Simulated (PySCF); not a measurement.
# C6H9NSi: a tour of settings, part 2 of 2

PySCF 2.14.0. Atoms count from 0. The steps go on from the part before.

## 6. J couplings: PBE0/6-31G* in methanol

The job: settings as JSON, then the geometry in Å.

```
{"job": {"kind": "j", "xc": "PBE0", "basis": "6-31G*", "solvent": "methanol"}, "charge": 0, "multiplicity": 1}
N      0.125429    -2.805678    -0.590036
C     -0.056283    -1.692676    -0.390531
C     -0.251148    -0.305419    -0.108772
C      0.964653     0.344852     0.523085
Si     2.440957     0.466802    -0.682441
C     -1.628542     0.161230     0.301288
C     -2.357417    -0.300413    -0.921613
C     -1.108645     0.516054    -1.039854
H      1.253845    -0.229760     1.405960
H      0.682221     1.340038     0.872321
H      2.049150     1.332220    -1.797829
H      2.786043    -0.863423    -1.171961
H      3.557353     1.065379     0.049020
H     -1.943276     0.711107     1.162120
H     -3.294487     0.190911    -1.152153
H     -2.336992    -1.349469    -1.191682
H     -0.889859     1.430272    -1.547903
```

Method: PBE0/6-31G* indirect spin-spin coupling, non-relativistic, IEF-PCM methanol.

The log of the run:

```text
coarse grid: 14784 points
cycle   1  E = -577.7427901454  dE =  1.259e+00  |g| = 4.377e-01  |ddm| = 4.033e+00
cycle   2  E = -577.6750661095  dE =  6.772e-02  |g| = 7.199e-01  |ddm| = 1.146e+00
cycle   3  E = -577.7859277217  dE = -1.109e-01  |g| = 1.364e-01  |ddm| = 7.204e-01
cycle   4  E = -577.7902527841  dE = -4.325e-03  |g| = 3.236e-02  |ddm| = 1.573e-01
cycle   5  E = -577.7904999658  dE = -2.472e-04  |g| = 7.211e-03  |ddm| = 3.868e-02
cycle   6  E = -577.7905138207  dE = -1.385e-05  |g| = 1.193e-03  |ddm| = 9.270e-03
cycle   7  E = -577.7905141080  dE = -2.874e-07  |g| = 4.707e-04  |ddm| = 1.483e-03
final grid: 138520 points
cycle   8  E = -577.7135211515  dE = -2.956e-05  |g| = 7.123e-03  |ddm| = 2.663e-02
cycle   9  E = -577.7135190649  dE =  2.087e-06  |g| = 7.811e-03  |ddm| = 1.716e-02
cycle  10  E = -577.7135349717  dE = -1.591e-05  |g| = 1.183e-03  |ddm| = 8.997e-03
cycle  11  E = -577.7135352529  dE = -2.812e-07  |g| = 3.827e-04  |ddm| = 1.431e-03
cycle  12  E = -577.7135352843  dE = -3.139e-08  |g| = 7.711e-05  |ddm| = 3.460e-04
cycle  13  E = -577.7135352857  dE = -1.427e-09  |g| = 2.144e-05  |ddm| = 8.895e-05
cycle  14  E = -577.7135352858  dE = -1.056e-10  |g| = 5.783e-06  |ddm| = 2.275e-05
converged SCF energy = -577.7135352858

Indirect spin-spin couplings (Hz)
  i      j    bonds     total        FC       PSO       DSO        SD
  0 N    1 C    1    -20.089   -16.041     0.973    -0.027    -4.993
  0 N    2 C    2      2.825     2.492     0.317     0.048    -0.032
  0 N    3 C    3     -0.894    -0.909    -0.030     0.023     0.023
  0 N    5 C    3     -1.059    -1.174    -0.017     0.030     0.102
  0 N    7 C    3     -1.043    -1.146    -0.027     0.030     0.100
  0 N    9 H    4     -0.425    -0.462    -0.155     0.170     0.022
  0 N   11 H    5     -0.272    -0.267     0.091    -0.065    -0.030
  0 N   13 H    4     -0.169    -0.210    -0.139     0.150     0.030
  0 N   15 H    5     -0.181    -0.235     0.186    -0.064    -0.067
  0 N   16 H    4     -0.179    -0.219    -0.147     0.152     0.035
  1 C    2 C    1     96.235    97.642    -1.776     0.370         -
  1 C    3 C    2      0.453     0.381    -0.002     0.074         -
  1 C    4 Si   3     -0.833    -0.837     0.020    -0.030     0.014
  1 C    5 C    2     -1.342    -1.160    -0.225     0.043         -
  1 C    6 C    3      2.282     2.252    -0.037     0.068         -
  1 C    7 C    2     -1.660    -1.471    -0.233     0.044         -
  1 C    8 H    3      1.936     1.785    -0.126     0.277         -
  1 C    9 H    3      7.064     7.133     0.241    -0.310         -
  1 C   12 H    4     -0.300    -0.125     0.039    -0.214         -
  1 C   13 H    3     -1.178    -1.097     0.198    -0.278         -
  1 C   14 H    4     -0.315    -0.211     0.180    -0.284         -
  1 C   15 H    4      1.495     1.234    -0.320     0.580         -
  1 C   16 H    3     -1.066    -0.987     0.197    -0.275         -
  2 C    3 C    1     52.099    52.096    -0.307     0.310         -
  2 C    4 Si   2      2.015     1.813     0.139    -0.034     0.096
  2 C    5 C    1     38.589    39.191    -0.898     0.297         -
  2 C    6 C    2     -2.219    -2.018    -0.235     0.033         -
  2 C    7 C    1     38.515    39.095    -0.881     0.301         -
  2 C    8 H    2     -5.311    -5.453    -0.021     0.163         -
  2 C    9 H    2     -5.531    -5.714     0.017     0.166         -
  2 C   10 H    3      0.486     0.468    -0.100     0.118         -
  2 C   11 H    3      0.976     0.948    -0.091     0.120         -
  2 C   12 H    3      6.449     6.686     0.044    -0.281         -
  2 C   13 H    2      2.292     2.446     0.092    -0.246         -
  2 C   14 H    3     14.870    15.069     0.310    -0.509         -
  2 C   15 H    3      7.631     7.575    -0.069     0.125         -
  2 C   16 H    2      2.258     2.396     0.088    -0.227         -
  3 C    4 Si   1    -56.992   -56.582     1.092    -0.091    -1.410
  3 C    5 C    2     -0.738    -0.665    -0.097     0.025         -
  3 C    6 C    3      4.906     5.024    -0.038    -0.080         -
  3 C    7 C    2     -0.229    -0.153    -0.106     0.030         -
  3 C    8 H    1    145.048   143.086     0.960     1.002         -
  3 C    9 H    1    146.137   144.196     0.920     1.021         -
  3 C   10 H    2      1.183     1.376    -0.079    -0.114         -
  3 C   11 H    2      0.874     1.071    -0.062    -0.135         -
  3 C   12 H    2      2.718     2.892    -0.057    -0.116         -
  3 C   13 H    3      1.039     0.998     0.023     0.018         -
  3 C   14 H    4      1.637     1.736     0.238    -0.336         -
  3 C   15 H    4     -0.307    -0.221     0.194    -0.280         -
  3 C   16 H    3      0.716     0.666     0.013     0.038         -
  4 Si   5 C    3     -5.126    -5.204     0.003     0.038     0.037
  4 Si   6 C    4     -0.321    -0.316    -0.049     0.038     0.005
  4 Si   7 C    3     -2.414    -2.438     0.040    -0.014    -0.003
  4 Si   8 H    2      6.506     6.320     0.235     0.090    -0.138
  4 Si   9 H    2      6.613     6.397     0.255     0.087    -0.126
  4 Si  10 H    1   -176.600  -176.868     0.947    -0.226    -0.452
  4 Si  11 H    1   -181.427  -181.685     0.974    -0.232    -0.484
  4 Si  12 H    1   -175.534  -175.812     0.940    -0.200    -0.462
  4 Si  13 H    4      0.434     0.406    -0.092     0.162    -0.042
  4 Si  15 H    5      0.226     0.169    -0.084     0.122     0.020
  5 C    6 C    1     31.577    32.281    -0.923     0.220         -
  5 C    7 C    1     -5.253    -4.635    -0.846     0.228         -
  5 C    8 H    3      1.265     1.238     0.084    -0.057         -
  5 C    9 H    3      3.598     3.472    -0.127     0.253         -
  5 C   10 H    4     -0.257    -0.208     0.093    -0.142         -
  5 C   11 H    4     -0.515    -0.407     0.121    -0.229         -
  5 C   12 H    4      0.977     1.103     0.108    -0.234         -
  5 C   13 H    1    211.317   210.623    -0.402     1.097         -
  5 C   14 H    2     -2.428    -2.281     0.083    -0.230         -
  5 C   15 H    2     -0.783    -0.834     0.294    -0.243         -
  5 C   16 H    2     -3.851    -3.683     0.314    -0.482         -
  6 C    7 C    1     32.369    33.039    -0.892     0.222         -
  6 C    8 H    4      0.426     0.523     0.233    -0.330         -
  6 C   13 H    2      2.368     2.612     0.212    -0.456         -
  6 C   14 H    1    165.200   163.874     0.450     0.876         -
  6 C   15 H    1    176.488   175.219     0.286     0.983         -
  6 C   16 H    2      2.241     2.471     0.214    -0.445         -
  7 C    8 H    3      7.959     8.122     0.214    -0.378         -
  7 C    9 H    3      0.894     0.800    -0.077     0.170         -
  7 C   10 H    4      0.291     0.144    -0.131     0.278         -
  7 C   12 H    4      0.389     0.549     0.062    -0.221         -
  7 C   13 H    2     -3.710    -3.537     0.317    -0.490         -
  7 C   14 H    2     -2.429    -2.290     0.085    -0.224         -
  7 C   15 H    2     -0.735    -0.793     0.293    -0.235         -
  7 C   16 H    1    209.573   208.827    -0.385     1.131         -
  8 H    9 H    2    -18.682   -18.191     1.119    -1.610         -
  8 H   10 H    3      6.916     8.369     0.760    -2.213         -
  8 H   11 H    3      0.379     0.717    -0.012    -0.326         -
  8 H   12 H    3      0.801     0.999    -0.075    -0.123         -
  8 H   14 H    5     -0.497    -0.045     0.888    -1.339         -
  8 H   15 H    5     -0.503    -0.178     0.669    -0.994         -
  8 H   16 H    4     -1.086    -0.495     0.973    -1.564         -
  9 H   10 H    3      1.114     1.339    -0.102    -0.124         -
  9 H   11 H    3      6.965     8.454     0.731    -2.219         -
  9 H   12 H    3      0.383     0.646    -0.062    -0.201         -
  9 H   13 H    4      0.255    -0.168    -0.758     1.181         -
  9 H   14 H    5     -0.372    -0.061     0.638    -0.948         -
  9 H   15 H    5     -0.511    -0.053     0.901    -1.359         -
  9 H   16 H    4      0.318     0.057    -0.491     0.752         -
 10 H   11 H    2      1.035     2.900     0.104    -1.969         -
 10 H   12 H    2     -0.465     1.419     0.170    -2.054         -
 10 H   13 H    5     -0.286    -0.021     0.410    -0.675         -
 10 H   16 H    5      1.064     0.197    -0.785     1.652         -
 11 H   12 H    2     -0.163     1.798     0.175    -2.136         -
 11 H   13 H    5     -0.371     0.103     0.564    -1.039         -
 11 H   14 H    6     -0.344    -0.010     0.501    -0.836         -
 11 H   16 H    5     -0.405    -0.003     0.118    -0.519         -
 12 H   13 H    5     -0.431    -0.058     0.324    -0.697         -
 12 H   14 H    6     -0.317     0.149     0.447    -0.913         -
 12 H   15 H    6     -0.553    -0.028     0.426    -0.951         -
 12 H   16 H    5     -0.638    -0.051     0.118    -0.705         -
 13 H   14 H    3      1.737     2.239     0.375    -0.877         -
 13 H   15 H    3     -1.692    -0.730     1.435    -2.397         -
 13 H   16 H    3      6.409     7.150     0.771    -1.512         -
 14 H   15 H    2     -5.895    -4.762     1.515    -2.648         -
 14 H   16 H    3      1.801     2.281     0.369    -0.849         -
 15 H   16 H    3     -1.675    -0.738     1.426    -2.363         -
```

Run time: 28 s. Hardware: 1 thread of Intel Xeon Platinum 8488C, shared host; peak memory 0.9 GiB.

The basis is not made for couplings: without tight functions at the nuclei these values are rough.

Couplings of 1 Hz or more, nine at most for each number of bonds, with means over like pairs (isotopes 13C, 1H, 15N, 29Si):

```csv
pair,bonds,J (Hz),Fermi contact (Hz),dihedral (°)
C5–H13,1,210.4,209.7,–
Si4–H10,1,-177.9,-178.1,–
C6–H15,1,176.5,175.2,–
C6–H14,1,165.2,163.9,–
C3–H8,1,145.6,143.6,–
C1–C2,1,96.2,97.6,–
C3–Si4,1,-57.0,-56.6,–
C2–C3,1,52.1,52.1,–
C2–C5,1,38.6,39.1,–
H8–H9,2,-18.7,-18.2,–
Si4–H8,2,6.6,6.4,–
H14–H15,2,-5.9,-4.8,–
C2–H8,2,-5.4,-5.6,–
C5–H16,2,-3.8,-3.6,–
N0–C2,2,2.8,2.5,–
C5–H14,2,-2.4,-2.3,–
C6–H13,2,2.3,2.5,–
C2–H13,2,2.3,2.4,–
C2–H14,3,14.9,15.1,–
C2–H15,3,7.6,7.6,–
H13–H16,3,6.4,7.2,0
C5–H9,3,5.8,5.8,–
C3–C6,3,4.9,5.0,–
C1–H8,3,4.5,4.5,–
Si4–C5,3,-3.8,-3.8,–
H8–H10,3,2.8,3.4,–
C2–H10,3,2.6,2.7,–
C3–H14,4,1.6,1.7,–
C1–H15,4,1.5,1.2,–
```

The spin-dipole term was solved for some atoms only; pairs without it lack that part.

Quadrupole couplings from the field gradients of the same density:

```csv
atom,isotope,eQq/h (MHz),η
N0,14N,-3.227,0.16
```

Shifts (mPW1PW91/pcSseg-1, unscaled) and these couplings together give the proton spectrum at 600 MHz below.

¹H NMR δ 3.96 (t, J = 2.8 Hz, 3H), 2.14 (t, J = 1.7 Hz, 2H), 1.31 (dt, J = 5.9, 1.8 Hz, 1H), 1.20 (dt, J = 5.9, 1.7 Hz, 1H), 1.01 (q, J = 2.8 Hz, 2H). The letters are first-order; like nuclei with unlike couplings give more lines.

## 7. Results

This closing draws on all 2 parts.

```
                                                                   quantity                                            value
¹³C shifts against TMS (mPW1PW91/pcSseg-1, means over atoms taken as alike)                125.3, 36.8, 26.1, 16.0, 13.7 ppm
 ¹H shifts against TMS (mPW1PW91/pcSseg-1, means over atoms taken as alike)                 3.96, 2.14, 1.31, 1.20, 1.01 ppm
                                 ¹⁵N shifts against NH3 (mPW1PW91/pcSseg-1)                                        298.1 ppm
                                ²⁹Si shifts against TMS (mPW1PW91/pcSseg-1)                                        -72.5 ppm
                                largest coupling of the table (PBE0/6-31G*)                         ¹J(C,H) C5–H13, 210.4 Hz
                                              property runs in this session  5, of which 1 failed and 2 gave unsound results
```

**Reading.** Single values in the summary come from the first run of each kind that ended normally (mPW1PW91/pcSseg-1; PBE0/6-31G*), which need not be the best level. C1 (nitrile carbon) lies farthest downfield among carbon, at 125.3 ppm; C≡N carbons fall here, among the sp2 signals but without a proton. At mPW1PW91/pcSseg-1: The widest tensor belongs to N0: span 524 ppm, with a paramagnetic part of -373 ppm. In the run at PBE0/6-31G*, the largest coupling of the table is C5–H13 (mean over like pairs), 210.4 Hz, of which the Fermi-contact term gives 209.7 Hz. Couplings across rotatable bonds belong to this one conformer; where others are populated, the observed values are averages. Couplings from bases without tight functions are rough.
